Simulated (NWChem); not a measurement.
# One shape, several levels: CH4F2GeO (SMILES [CH3][Ge]([OH])([F])[F])

Aim: a comparison of 3 runs (HF/STO-3G, HF/3-21G, B3LYP/6-31G*) of CH4F2GeO. 

The calculation is run with NWChem 7.3.0.

## (1) Starting point

CH4F2GeO has 9 atoms, charge 0, and is taken as a singlet. SMILES: `[CH3][Ge]([OH])([F])[F]`. The coordinates come from a PBE0-D4/def2-TZVP relaxation. This is one conformer, not always the lowest.

Bond lengths: C1–Ge2 1.911 Å, Ge2–O3 1.747 Å, Ge2–F4 1.727 Å, Ge2–F5 1.727 Å, C1–H6 1.090 Å, C1–H7 1.090 Å, C1–H8 1.089 Å, O3–H9 0.961 Å. Some angles: C1–Ge2–O3 112.4°, C1–Ge2–F4 112.2°, C1–Ge2–F5 112.3°, O3–Ge2–F4 108.3°, O3–Ge2–F5 108.3°, F4–Ge2–F5 102.8°, Ge2–C1–H6 109.4°, Ge2–C1–H7 109.4°, Ge2–C1–H8 109.3°, Ge2–O3–H9 113.6°.

## (2) Energy and forces at HF/STO-3G (run 1)

File ch4f2geo.nw:

```
START ch4f2geo
TITLE "CH4F2GeO gradient"
memory stack 880 mb heap 220 mb global 1100 mb
GEOMETRY noautosym nocenter noautoz
  C    -1.292100   -0.309800   -0.204900
  Ge    0.541800    0.224100   -0.136700
  O     1.320900   -0.255100    1.352300
  F     1.456300   -0.410400   -1.456600
  F     0.734400    1.929700   -0.324500
  H    -1.832900    0.147500    0.623100
  H    -1.356100   -1.394600   -0.126400
  H    -1.727300    0.014500   -1.149400
  H     2.243600    0.007700    1.405900
END
BASIS spherical bse
  * library STO-3G
END
SCF
  singlet
  rhf
  thresh 1e-08
  maxiter 80
END
TASK scf gradient
```

On the command line:

```
$ nwchem ch4f2geo.nw > ch4f2geo.out
```

Standard output:

```text
[...]
  functions       =    42
[...]
  wavefunction    = RHF
[...]
         Total SCF energy =  -2361.465214361797
      One-electron energy =  -4183.511016591519
      Two-electron energy =   1386.557865510760
 Nuclear repulsion energy =    435.487936718962
        Time for solution =      5.7s
[...]
                         RHF ENERGY GRADIENTS
    atom               coordinates                        gradient
                 x          y          z           x          y          z
   1 C      -2.441715  -0.585437  -0.387205   -0.017694  -0.003823  -0.003519
   2 Ge      1.023854   0.423488  -0.258326   -0.027261  -0.012757   0.008865
   3 O       2.496139  -0.482069   2.555476    0.042866   0.005942   0.015408
   4 F       2.752008  -0.775544  -2.752575    0.015458  -0.009491  -0.022775
   5 F       1.387815   3.646604  -0.613216    0.003773   0.028591  -0.004357
   6 H      -3.463679   0.278735   1.177488    0.001143   0.005847   0.007675
   7 H      -2.562657  -2.635412  -0.238861    0.005403  -0.007952   0.000919
   8 H      -3.264124   0.027401  -2.172051    0.001518   0.004288  -0.007902
   9 H       4.239789   0.014551   2.656766   -0.025206  -0.010644   0.005685
[...]
```

It took 8.7 s on 1 thread of Intel Xeon Platinum 8259CL at 2.50GHz (Skylake/Cascade Lake), shared host; peak memory 0.1 GiB.

## (3) Energy and gradient at HF/3-21G (run 2)

File run.py:

```python
from ase import Atoms
from ase.calculators.nwchem import NWChem

atoms = Atoms(['C', 'Ge', 'O', 'F', 'F', 'H', 'H', 'H', 'H'], positions=[
    [-1.292100, -0.309800, -0.204900],
    [0.541800, 0.224100, -0.136700],
    [1.320900, -0.255100, 1.352300],
    [1.456300, -0.410400, -1.456600],
    [0.734400, 1.929700, -0.324500],
    [-1.832900, 0.147500, 0.623100],
    [-1.356100, -1.394600, -0.126400],
    [-1.727300, 0.014500, -1.149400],
    [2.243600, 0.007700, 1.405900],
])

calc = NWChem(
    label='a',
    theory='scf',
    memory='2200 mb',
    basis='3-21G',
    basispar='spherical bse',
    scf={'nopen': '0', 'rhf': None, 'thresh': '1e-08', 'maxiter': '80', 'print': 'low'},
)
atoms.calc = calc

forces = atoms.get_forces()
e = atoms.get_potential_energy()
print(f"E = {e:.6f} eV")
print("forces (eV/A):")
for s, f in zip(atoms.symbols, forces):
    print(f"{s:2s} {f[0]:10.5f} {f[1]:10.5f} {f[2]:10.5f}")
```

On the command line:

```
$ export ASE_NWCHEM_COMMAND="nwchem PREFIX.nwi > PREFIX.nwo"
$ python run.py
```

Standard output:

```text
E = -64702.088229 eV
forces (eV/A):
C     0.15293    0.06675   -0.03404
Ge    0.89510    0.48460   -0.43081
O    -0.41235    0.64134   -1.58688
F    -0.73400    0.63609    1.25532
F    -0.05394   -1.57912    0.18579
H    -0.00962   -0.19551   -0.25372
H    -0.15550    0.27660   -0.02221
H    -0.08438   -0.16157    0.28020
H     0.40171   -0.16913    0.60642
```

The calculator wrote a.nwi:

```
title "a"

permanent_dir a

scratch_dir a

start a

geometry units angstrom nocenter noautosym noautoz
  C  -1.2921000000000000e+00 -3.0980000000000002e-01 -2.0490000000000000e-01
  Ge 5.4179999999999995e-01 2.2409999999999999e-01 -1.3669999999999999e-01
  O  1.3209000000000000e+00 -2.5509999999999999e-01 1.3523000000000001e+00
  F  1.4562999999999999e+00 -4.1039999999999999e-01 -1.4565999999999999e+00
  F  7.3440000000000005e-01 1.9297000000000000e+00 -3.2450000000000001e-01
  H  -1.8329000000000000e+00 1.4749999999999999e-01 6.2309999999999999e-01
  H  -1.3561000000000001e+00 -1.3946000000000001e+00 -1.2640000000000001e-01
  H  -1.7273000000000001e+00 1.4500000000000001e-02 -1.1494000000000000e+00
  H  2.2435999999999998e+00 7.7000000000000002e-03 1.4058999999999999e+00
end

memory 2200 mb

basis spherical bse noprint
   * library 3-21G
end

scf
  nopen 0
  rhf
  thresh 1e-08
  maxiter 80
  print low
end

task scf gradient
```

a.nwo:

```text
Northwest Computational Chemistry Package (NWChem) 7.3.0
             --------------------------------------------------------

           Job information
           ---------------

    nwchem branch   = 7.3.0
    use scalapack   = T
    input           = a.nwi
    prefix          = a.
    data base       = a/a.db
    status          = startup
    nproc           =        1

           Memory information
           ------------------

    heap     =     72089594 doubles =      550.0 Mbytes
    stack    =     72089599 doubles =      550.0 Mbytes
    global   =    144179200 doubles =     1100.0 Mbytes (distinct from heap & stack)
    total    =    288358393 doubles =     2200.0 Mbytes
    verify   = yes
    hardfail = no

           Directory information
           ---------------------

  0 permanent = a
  0 scratch   = a

                                NWChem Input Module
                                -------------------

                                         a
                                         -

[... 27 lines left out ...]
            Nuclear Dipole moment (a.u.)
[... 54 lines left out ...]
                                         a

  ao basis        = "ao basis"
  functions       =    66
  atoms           =     9
  closed shells   =    34
  open shells     =     0
  charge          =   0.00
  wavefunction    = RHF
  input vectors   = atomic
  output vectors  = a/a.movecs
  use symmetry    = F
  symmetry adapt  = F

 Forming initial guess at       0.0s

 Starting SCF solution at       0.3s

       Final RHF  results
       ------------------

         Total SCF energy =  -2377.757905145307
      One-electron energy =  -4184.821993342712
      Two-electron energy =   1371.576151478444
 Nuclear repulsion energy =    435.487936718961

        Time for solution =      7.3s

                              NWChem Gradients Module
                              -----------------------

                         RHF ENERGY GRADIENTS

    atom               coordinates                        gradient
                 x          y          z           x          y          z
   1 C      -2.441715  -0.585437  -0.387205   -0.002974  -0.001298   0.000662
   2 Ge      1.023854   0.423488  -0.258326   -0.017407  -0.009424   0.008378
   3 O       2.496139  -0.482069   2.555476    0.008019  -0.012472   0.030860
[... 5 lines of this table left out ...]
   9 H       4.239789   0.014551   2.656766   -0.007812   0.003289  -0.011793

 Task  times  cpu:       10.1s     wall:       10.1s
 Total times  cpu:       10.1s     wall:       10.1s
```

Run time: 12 s. Hardware: 1 thread of Intel Xeon Platinum 8259CL at 2.50GHz (Skylake/Cascade Lake), shared host; peak memory 0.1 GiB.

## (4) Energy and gradient at B3LYP/6-31G(d) (Cartesian functions) (run 3)

File a.nw:

```
echo
start a
memory stack 880 mb heap 220 mb global 1100 mb
charge 0

geometry units angstrom noautosym nocenter noautoz
C       -1.292100      -0.309800      -0.204900
Ge       0.541800       0.224100      -0.136700
O        1.320900      -0.255100       1.352300
F        1.456300      -0.410400      -1.456600
F        0.734400       1.929700      -0.324500
H       -1.832900       0.147500       0.623100
H       -1.356100      -1.394600      -0.126400
H       -1.727300       0.014500      -1.149400
H        2.243600       0.007700       1.405900
end

basis
* library 6-31G*
end

dft
xc b3lyp
grid fine
convergence energy 1e-08
iterations 100
mulliken
print medium
end

task dft gradient
```

On the command line:

```
$ nwchem a.nw > a.out
```

Standard output:

```text
[...]
          Wavefunction type:  closed shell.
          No. of atoms     :     9
          No. of electrons :    68
[...]
          Charge           :     0
          Spin multiplicity:     1
[...]
          AO basis - number of functions:   103
[...]
              XC Information
              --------------
                         B3LYP Method XC Potential
                     Hartree-Fock (Exact) Exchange  0.200
                        Slater Exchange Functional  0.800 local
                    Becke 1988 Exchange Functional  0.720 non-local
              Lee-Yang-Parr Correlation Functional  0.810
                  VWN I RPA Correlation Functional  0.190 local
[...]
 d= 0,ls=0.0,diis     1  -2392.1615331358 -2.83D+03  1.82D-02  1.99D+00     5.4
[...]
 d= 0,ls=0.0,diis    10  -2392.2933935830 -7.97D-09  3.49D-07  3.08D-09    41.7
         Total DFT energy =    -2392.293393583044
      One electron energy =    -4198.346498427623
           Coulomb energy =     1486.217852066683
    Exchange-Corr. energy =     -115.652683941066
 Nuclear repulsion energy =      435.487936718962
[...]
      Total Density - Mulliken Population Analysis
     ---------------------------------------------
    Atom       Charge   Shell Charges
 -----------   ------   -------------------------------------------------------
    1 C    6     6.59   1.99  0.68  2.13  0.64  1.12  0.03
    2 Ge  32    31.01   2.00  1.99  6.00  1.93  5.99  1.20  1.51  0.02  0.22  6.95  2.96  0.24
    3 O    8     8.68   1.99  0.91  2.92  0.92  1.90  0.04
    4 F    9     9.39   1.99  0.95  3.30  0.96  2.12  0.06
    5 F    9     9.39   1.99  0.95  3.30  0.96  2.12  0.06
    6 H    1     0.80   0.52  0.28
    7 H    1     0.80   0.52  0.28
    8 H    1     0.80   0.52  0.28
    9 H    1     0.57   0.47  0.10
[...]
  wavefunction    = closed shell
                         DFT ENERGY GRADIENTS
    atom               coordinates                        gradient
                 x          y          z           x          y          z
   1 C      -2.441715  -0.585437  -0.387205    0.004021   0.001334  -0.000285
   2 Ge      1.023854   0.423488  -0.258326    0.001231  -0.001390   0.003567
   3 O       2.496139  -0.482069   2.555476    0.005079   0.006555  -0.010228
   4 F       2.752008  -0.775544  -2.752575   -0.003638   0.002759   0.005577
   5 F       1.387815   3.646604  -0.613216   -0.000552  -0.007078   0.000788
   6 H      -3.463679   0.278735   1.177488    0.001127  -0.000660  -0.001460
   7 H      -2.562657  -2.635412  -0.238861    0.000315   0.001962  -0.000223
   8 H      -3.264124   0.027401  -2.172051    0.000887  -0.000528   0.001627
   9 H       4.239789   0.014551   2.656766   -0.008470  -0.002954   0.000636
[...]
```

Run time: 61 s. Hardware: 1 thread of Intel Xeon Platinum 8259CL at 2.50GHz (Skylake/Cascade Lake), shared host; peak memory 0.13 GiB.

## (5) Overview of the runs

| run | level | Cartesian functions | iteration cap | energy (Eh) | dipole moment (D) | HOMO energy (eV) | LUMO energy (eV) | wall time |
| --- | --- | --- | --- | --- | --- | --- | --- | --- |
| 1 | HF/STO-3G | no | 80 | -2361.465214 | 0.65 | -9.83 | 10.82 | 8.7 s |
| 2 | HF/3-21G | no | 80 | -2377.757905 | – | – | – | 12 s |
| 3 | B3LYP/6-31G* (Cartesian functions) | yes | 100 | -2392.293394 | 1.75 | -9.05 | 0.04 | 61 s |

## (6) Outcome

| quantity | value |
| --- | --- |
| run 3: total energy | -2392.29339 Eh |
| run 3: dipole moment | 1.75 D |
| run 3: HOMO energy | -9.05 eV |
| run 3: LUMO energy | 0.04 eV |
| run 3: HOMO–LUMO gap | 9.09 eV |
| run 3: largest force on an atom | 0.677 eV/Å |

What this shows: In run 1 the basis is minimal, so the values are rough. All runs together took 81 s, the longest 61 s.
